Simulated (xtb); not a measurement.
# C2H4F2Si (SMILES C=C(F)[SiH2]F): GFN1-xTB

Aim: a structure relaxation of C2H4F2Si. 

The calculation is run with xtb 6.7.1.

3 further runs of the same task are left out: 3 set aside as unsound or not needed.

## (1) Starting point

The species is C2H4F2Si (9 atoms), meant as a singlet with charge 0. SMILES: `C=C(F)[SiH2]F`. Geometry: relaxed at GFN2-xTB. This is one conformer, not always the lowest. The run starts from this shape.

Bond lengths: C1–C2 1.323 Å, C2–F3 1.362 Å, C2–Si4 1.891 Å, Si4–F5 1.609 Å, C1–H6 1.077 Å, C1–H7 1.074 Å, Si4–H8 1.454 Å, Si4–H9 1.454 Å. Some angles: C1–C2–F3 118.1°, C1–C2–Si4 128.0°, F3–C2–Si4 113.9°, C2–Si4–F5 104.6°, C2–C1–H6 122.2°, C2–C1–H7 119.9°, C2–Si4–H8 111.6°, C2–Si4–H9 111.6°, F5–Si4–H8 106.2°, F5–Si4–H9 106.3°.

## (2) A structure relaxation at GFN1-xTB

The input, .CHRG:

```
0
```

The input, .UHF:

```
0
```

The input, coord:

```
$coord
     -0.033221385271      1.039595032940      2.779465875883  c
      1.069244835836      0.054443009650      0.762882436511  c
      3.593484301327     -0.438246385562      0.880952524778  f
     -0.426057652058     -0.789886622832     -2.371625183667  si
     -3.359762974233     -0.058222461900     -2.044135646269  f
      0.997113989659      1.455240294052      4.485680696547  h
     -2.020060535441      1.450478184218      2.745942134432  h
      0.534509034350      0.784179649936     -4.408334206266  h
     -0.355249614168     -3.497599597764     -2.830847529212  h
$end
```

Command:

```sh
$ xtb coord --opt vtight --gfn 1 --parallel 1 > xtb.out 2> xtb.err
```

Log:

```text
* xtb version 6.7.1
[...]
          :  # basis functions                  34          :
[...]
          :  # electrons                        30          :
[...]
          :  Hamiltonian                  GFN1-xTB          :
[...]
          :  net charge                          0          :
          :  unpaired electrons                  0          :
[...]
   *** convergence criteria satisfied after 10 iterations ***
[...]
   *** GEOMETRY OPTIMIZATION CONVERGED AFTER 12 ITERATIONS ***
[...]
   *** convergence criteria satisfied after 3 iterations ***
[...]
         ::                     SUMMARY                     ::
         :::::::::::::::::::::::::::::::::::::::::::::::::::::
         :: total energy             -18.581114956741 Eh    ::
         :: gradient norm              0.000030706790 Eh/a0 ::
         :: HOMO-LUMO gap              4.592000428719 eV    ::
         ::.................................................::
         :: SCC energy               -18.714193680654 Eh    ::
         :: -> electrostatic           0.027235306477 Eh    ::
         :: repulsion energy           0.135628051260 Eh    ::
         :: dispersion energy         -0.002549327348 Eh    ::
         :: halogen bond corr.         0.000000000000 Eh    ::
         :: add. restraining           0.000000000000 Eh    ::
         :: total charge              -0.000000000000 e     ::
         :::::::::::::::::::::::::::::::::::::::::::::::::::::
[...]
        15        2.0000           -0.4444801             -12.0949 (HOMO)
        16                         -0.2757272              -7.5029 (LUMO)
[...]
     #   Z sym  total        # sym  WBO       # sym  WBO       # sym  WBO
 ---------------------------------------------------------------------------
     1   6 c    3.996 --     2 c    1.848     7 h    0.972     6 h    0.972
                             4 si   0.107
     2   6 c    3.802 --     1 c    1.848     4 si   0.986     3 f    0.903
     3   9 f    1.079 --     2 c    0.903
     4  14 si   4.337 --     5 f    1.302     2 c    0.986     9 h    0.930
                             8 h    0.930     1 c    0.107
     5   9 f    1.339 --     4 si   1.302
     6   1 h    1.001 --     1 c    0.972
     7   1 h    1.003 --     1 c    0.972
     8   1 h    0.994 --     4 si   0.930
     9   1 h    0.994 --     4 si   0.930
 ---------------------------------------------------------------------------
[...]
          | TOTAL ENERGY              -18.581114956741 Eh   |
          | GRADIENT NORM               0.000030706790 Eh/α |
          | HOMO-LUMO GAP               4.592000428719 eV   |
           -------------------------------------------------
[...]
```

Standard error:

```text
normal termination of xtb
```

Wall time 0.24 s (1 thread of Intel Xeon at 2.70GHz, shared host).

Step by step:

| step | energy from the first frame kept (eV) |
| --- | --- |
| 0 | 0.0000 |
| 1 | -0.0168 |
| 2 | -0.0220 |
| 3 | -0.0233 |
| 4 | -0.0239 |
| 5 | -0.0244 |
| 6 | -0.0246 |
| 7 | -0.0248 |
| 8 | -0.0248 |
| 9 | -0.0248 |
| 10 | -0.0248 |
| 11 | -0.0248 |

After the run. Bond lengths: C1–C2 1.331 Å, C2–F3 1.364 Å, C2–Si4 1.882 Å, Si4–F5 1.584 Å, C1–H6 1.082 Å, C1–H7 1.080 Å, Si4–H8 1.446 Å, Si4–H9 1.446 Å. Some angles: C1–C2–F3 116.4°, C1–C2–Si4 132.4°, F3–C2–Si4 111.2°, C2–Si4–F5 107.4°, C2–C1–H6 122.6°, C2–C1–H7 120.6°, C2–Si4–H8 111.2°, C2–Si4–H9 111.2°, F5–Si4–H8 106.9°, F5–Si4–H9 106.9°.

## (3) Outcome

Level: GFN1-xTB.

| quantity | value |
| --- | --- |
| total energy at the end | -18.58111 Eh |
| dipole moment | 0.60 D |
| HOMO energy | -12.09 eV |
| LUMO energy | -7.50 eV |
| HOMO–LUMO gap | 4.59 eV |
| dispersion energy | -6.69 kJ/mol |

What this shows: At the final geometry: Bond lengths: C1–C2 1.331 Å, C2–F3 1.364 Å, C2–Si4 1.882 Å, Si4–F5 1.584 Å, C1–H6 1.082 Å, C1–H7 1.080 Å, Si4–H8 1.446 Å, Si4–H9 1.446 Å. Some angles: C1–C2–F3 116.4°, C1–C2–Si4 132.4°, F3–C2–Si4 111.2°, C2–Si4–F5 107.4°, C2–C1–H6 122.6°, C2–C1–H7 120.6°, C2–Si4–H8 111.2°, C2–Si4–H9 111.2°, F5–Si4–H8 106.9°, F5–Si4–H9 106.9°. The optimisation took 12 steps and changed the energy by -0.025 eV. Mulliken charges run from -0.27 on F3 to +0.40 on Si4.
